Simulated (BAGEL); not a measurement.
# singlet CH5Ge+, step by step

Aim: the energy (singlet CH5Ge+, HF/def2-SVP), then a single-point energy (doublet CH5Ge, NEVPT2(3,2)/def2-SVP), then a single-point energy (doublet CH5Ge, CASPT2(3,2)/def2-SVP) of CH5Ge. 

The results are computed with BAGEL 1.2.2.

### Step 1. The system as given

CH5Ge+: 7 atoms, total charge +1, spin state singlet. As SMILES of the parent species, `[CH3][GeH2]`. The Ge2–H6 distance was set to 4.329 Å, away from the relaxed value. That shape belongs to the parent species and isn't relaxed for this state. At this shape a bond of the SMILES string is far longer than usual.

Bond lengths: C1–Ge2 1.960 Å, C1–H3 1.090 Å, C1–H4 1.090 Å, C1–H5 1.093 Å, Ge2–H7 1.546 Å. Angles: C1–Ge2–H7 111.3°, Ge2–C1–H3 110.3°, Ge2–C1–H4 110.3°, Ge2–C1–H5 109.7°, H3–C1–H4 109.0°, H3–C1–H5 108.8°, H4–C1–H5 108.8°.

### Step 2. The energy at HF/def2-SVP (density fitting with svp-jkfit) (run 1)

calc.json reads:

```json
{ "bagel" : [

{
  "title" : "molecule",
  "basis" : "svp",
  "df_basis" : "svp-jkfit",
  "angstrom" : true,
  "geometry" : [
    { "atom" : "C", "xyz" : [       1.676810,      -2.818132,      -0.131159 ] },
    { "atom" : "Ge", "xyz" : [       2.320410,      -1.184032,       0.738241 ] },
    { "atom" : "H", "xyz" : [       0.771210,      -3.175232,       0.359041 ] },
    { "atom" : "H", "xyz" : [       2.437510,      -3.596932,      -0.081759 ] },
    { "atom" : "H", "xyz" : [       1.451210,      -2.612232,      -1.180359 ] },
    { "atom" : "H", "xyz" : [      -0.673100,       1.940800,       0.621200 ] },
    { "atom" : "H", "xyz" : [       3.623610,      -0.675132,       0.080541 ] }
  ]
},

{
  "title" : "hf",
  "charge" : 1
},

{
  "title" : "print",
  "file" : "orbitals.molden",
  "orbitals" : true
}

]}
```

Command:

```bash
$ BAGEL_NUM_THREADS=1 BAGEL calc.json > calc.out
```

Log:

```text
* using 1 threads per process

  ===============================================================
  ===============================================================

  *** Geometry ***

  { "atom" : "C", "xyz" : [      3.168712,     -5.325498,     -0.247855 ] },
  { "atom" : "Ge", "xyz" : [      4.384939,     -2.237496,      1.395073 ] },
  { "atom" : "H", "xyz" : [      1.457376,     -6.000319,      0.678489 ] },
  { "atom" : "H", "xyz" : [      4.606226,     -6.797216,     -0.154502 ] },
  { "atom" : "H", "xyz" : [      2.742389,     -4.936403,     -2.230555 ] },
  { "atom" : "H", "xyz" : [     -1.271975,      3.667580,      1.173898 ] },
  { "atom" : "H", "xyz" : [      6.847630,     -1.275815,      0.152200 ] },

  Number of auxiliary basis functions:      431

  Since a DF basis is specified, we compute 2- and 3-index integrals:
    o Being stored without compression. Storage requirement is 0.017 GB

  Number of basis functions:       71
  Number of electrons      :       43

    * METHOD: MOLECULE                             0.16

  *** RHF ***

  === Nuclear Repulsion ===
    98.8133001901

      * DIIS with orbital gradients will be used.

  === RHF iteration (svp) ===
      0      -2115.20469772          0.01402368           0.05
      1      -2115.27534350          0.00772057           0.05
      2      -2115.29931869          0.00262312           0.05
      3      -2115.30196737          0.00161434           0.05
      4      -2115.30426523          0.00031101           0.04
      5      -2115.30435442          0.00011083           0.05
      6      -2115.30436867          0.00007012           0.04
      7      -2115.30437675          0.00002056           0.05
      8      -2115.30437796          0.00000985           0.05
      9      -2115.30437812          0.00000467           0.05
     10      -2115.30437818          0.00000129           0.04
     11      -2115.30437818          0.00000050           0.05
     12      -2115.30437818          0.00000017           0.05
     13      -2115.30437818          0.00000010           0.05
     14      -2115.30437818          0.00000004           0.05
     15      -2115.30437818          0.00000002           0.05
     16      -2115.30437818          0.00000001           0.05
    * SCF iteration converged.

    * Permanent dipole moment:
           (    1.393833,    -1.573304,     0.074893) a.u.

    * METHOD: HF                                   0.95

    * METHOD: PRINT                                0.01

  ===============================================================
```

It took 1.3 s on 1 thread of Arm Neoverse V2, shared host; peak memory 0.14 GiB.

### Step 3. Doublet neutral CH5Ge: the energy at NEVPT2(3,2)/def2-SVP (density fitting with svp-jkfit) (run 2)

calc.json: that of step 2 with these lines changed.

```diff
@@ -6,3 +6,3 @@
   "df_basis" : "svp-jkfit",
-  "angstrom" : true,
+  "angstrom" : "true",
   "geometry" : [
@@ -18,12 +18,19 @@
 
+{ "title" : "hf", "charge" : 1 },
+
+{ "title" : "casscf", "nstate" : 1, "nact" : 2, "nclosed" : 20, "nspin" : 1, "active" : [21, 22], "maxiter" : 200, "natocc" : "true" },
+
 {
-  "title" : "hf",
-  "charge" : 1
+  "title" : "nevpt2",
+  "nstate" : 1,
+  "nact" : 2,
+  "nclosed" : 20,
+  "nspin" : 1,
+  "active" : [21, 22],
+  "maxiter" : 200,
+  "natocc" : "true",
+  "ncore" : 10
 },
 
-{
-  "title" : "print",
-  "file" : "orbitals.molden",
-  "orbitals" : true
-}
+{ "title" : "print", "file" : "orbitals.molden", "orbitals" : "true" }
```

Command:

```bash
$ BAGEL_NUM_THREADS=1 BAGEL calc.json > calc.out
```

Log:

```text
* using 1 threads per process

  ===============================================================
  ===============================================================

  *** Geometry ***

  { "atom" : "C", "xyz" : [      3.168712,     -5.325498,     -0.247855 ] },
  { "atom" : "Ge", "xyz" : [      4.384939,     -2.237496,      1.395073 ] },
  { "atom" : "H", "xyz" : [      1.457376,     -6.000319,      0.678489 ] },
  { "atom" : "H", "xyz" : [      4.606226,     -6.797216,     -0.154502 ] },
  { "atom" : "H", "xyz" : [      2.742389,     -4.936403,     -2.230555 ] },
  { "atom" : "H", "xyz" : [     -1.271975,      3.667580,      1.173898 ] },
  { "atom" : "H", "xyz" : [      6.847630,     -1.275815,      0.152200 ] },

  Number of auxiliary basis functions:      431

  Since a DF basis is specified, we compute 2- and 3-index integrals:
    o Being stored without compression. Storage requirement is 0.017 GB

  Number of basis functions:       71
  Number of electrons      :       43

    * METHOD: MOLECULE                             0.16

  *** RHF ***

  === Nuclear Repulsion ===
    98.8133001901

      * DIIS with orbital gradients will be used.

  === RHF iteration (svp) ===
      0      -2115.20469772          0.01402368           0.05
      1      -2115.27534350          0.00772057           0.05
      2      -2115.29931869          0.00262312           0.05
[... 13 lines of this table left out ...]
     16      -2115.30437818          0.00000001           0.05
    * SCF iteration converged.

    * Permanent dipole moment:
           (    1.393833,    -1.573304,     0.074893) a.u.

    * METHOD: HF                                   1.02

  ---------------------------
      CASSCF calculation
  ---------------------------

    ==== Active orbitals : =====
         Orbital 21
         Orbital 22
    ============================

    * nstate   :      1
    * nclosed  :     20
    * nact     :      2
    * nvirt    :     49
  === CASSCF iteration (svp) ===

    * Using the second-order algorithm

      0  0     -2115.69663405     1.05e-02      0.02

      1  0     -2115.71746525     7.40e-04      0.28
[... 45 lines of this table left out ...]
     24  0     -2115.71749902     1.75e-06      0.18

[... 282 further lines ...]
    166  0     -2115.71749902     2.42e-06      0.17

    167  0     -2115.71749902     2.32e-06      0.21
[... 63 lines of this table left out ...]
    199  0     -2115.71749902     6.04e-07      0.17

  ERROR: EXCEPTION RAISED:  Max iteration reached during the second-order optimization.
```

It took 41 s on 1 thread of Arm Neoverse V2, shared host; peak memory 0.14 GiB.

No converged result was reached.

### Step 4. Doublet neutral CH5Ge: the energy at CASPT2(3,2)/def2-SVP (density fitting with svp-jkfit) (run 3)

input.json reads:

```json
{ "bagel": [

{
  "title": "molecule",
  "basis": "svp",
  "df_basis": "svp-jkfit",
  "angstrom": true,
  "geometry": [
    { "atom": "C", "xyz": [    1.676810,   -2.818132,   -0.131159 ] },
    { "atom": "Ge", "xyz": [    2.320410,   -1.184032,    0.738241 ] },
    { "atom": "H", "xyz": [    0.771210,   -3.175232,    0.359041 ] },
    { "atom": "H", "xyz": [    2.437510,   -3.596932,   -0.081759 ] },
    { "atom": "H", "xyz": [    1.451210,   -2.612232,   -1.180359 ] },
    { "atom": "H", "xyz": [   -0.673100,    1.940800,    0.621200 ] },
    { "atom": "H", "xyz": [    3.623610,   -0.675132,    0.080541 ] }
  ]
},
{ "title": "hf", "charge": 1 },
{ "title": "casscf", "nstate": 1, "nact": 2, "nclosed": 20, "nspin": 1, "active": [21, 22], "maxiter": 200, "natocc": true },
{ "title": "print", "file": "orbitals.molden", "orbitals": true },
{ "title": "smith", "method": "caspt2", "ms": true, "xms": true, "sssr": true, "shift": 0.2, "shift_imag": true, "ncore": 10 }

]}
```

Command:

```bash
$ BAGEL_NUM_THREADS=1 BAGEL input.json > input.out
```

Log:

```text
* using 1 threads per process

  ===============================================================
  ===============================================================

  *** Geometry ***

  { "atom" : "C", "xyz" : [      3.168712,     -5.325498,     -0.247855 ] },
  { "atom" : "Ge", "xyz" : [      4.384939,     -2.237496,      1.395073 ] },
  { "atom" : "H", "xyz" : [      1.457376,     -6.000319,      0.678489 ] },
  { "atom" : "H", "xyz" : [      4.606226,     -6.797216,     -0.154502 ] },
  { "atom" : "H", "xyz" : [      2.742389,     -4.936403,     -2.230555 ] },
  { "atom" : "H", "xyz" : [     -1.271975,      3.667580,      1.173898 ] },
  { "atom" : "H", "xyz" : [      6.847630,     -1.275815,      0.152200 ] },

  Number of auxiliary basis functions:      431

  Since a DF basis is specified, we compute 2- and 3-index integrals:
    o Being stored without compression. Storage requirement is 0.017 GB

  Number of basis functions:       71
  Number of electrons      :       43

    * METHOD: MOLECULE                             0.17

  *** RHF ***

  === Nuclear Repulsion ===
    98.8133001901

      * DIIS with orbital gradients will be used.

  === RHF iteration (svp) ===
      0      -2115.20469772          0.01402368           0.05
      1      -2115.27534350          0.00772057           0.05
      2      -2115.29931869          0.00262312           0.05
[... 13 lines of this table left out ...]
     16      -2115.30437818          0.00000001           0.05
    * SCF iteration converged.

    * Permanent dipole moment:
           (    1.393833,    -1.573304,     0.074893) a.u.

    * METHOD: HF                                   0.99

  ---------------------------
      CASSCF calculation
  ---------------------------

    ==== Active orbitals : =====
         Orbital 21
         Orbital 22
    ============================

    * nstate   :      1
    * nclosed  :     20
    * nact     :      2
    * nvirt    :     49
  === CASSCF iteration (svp) ===

    * Using the second-order algorithm

      0  0     -2115.69663405     1.05e-02      0.02

      1  0     -2115.71746525     7.40e-04      0.27
[... 45 lines of this table left out ...]
     24  0     -2115.71749902     1.75e-06      0.17

[... 282 further lines ...]
    166  0     -2115.71749902     2.42e-06      0.17

    167  0     -2115.71749902     2.32e-06      0.20
[... 63 lines of this table left out ...]
    199  0     -2115.71749902     6.04e-07      0.17

  ERROR: EXCEPTION RAISED:  Max iteration reached during the second-order optimization.
```

Wall time 41 s (1 thread of Arm Neoverse V2, shared host); peak memory 0.14 GiB.

The iterations ended before the threshold was met.

### Step 5. Outcome

| quantity | value |
| --- | --- |
| run 1, HF/def2-SVP: total energy | -2115.30438 Eh |
| run 1, HF/def2-SVP: HOMO energy | -12.85 eV |
| run 1, HF/def2-SVP: LUMO energy | -8.95 eV |
| run 1, HF/def2-SVP: HOMO–LUMO gap | 3.90 eV |
| doublet neutral CH5Ge, run 2 | no result (not converged) |
| doublet neutral CH5Ge, run 3 | no result (not converged) |

What this shows: 2 of the 3 runs did not end normally.
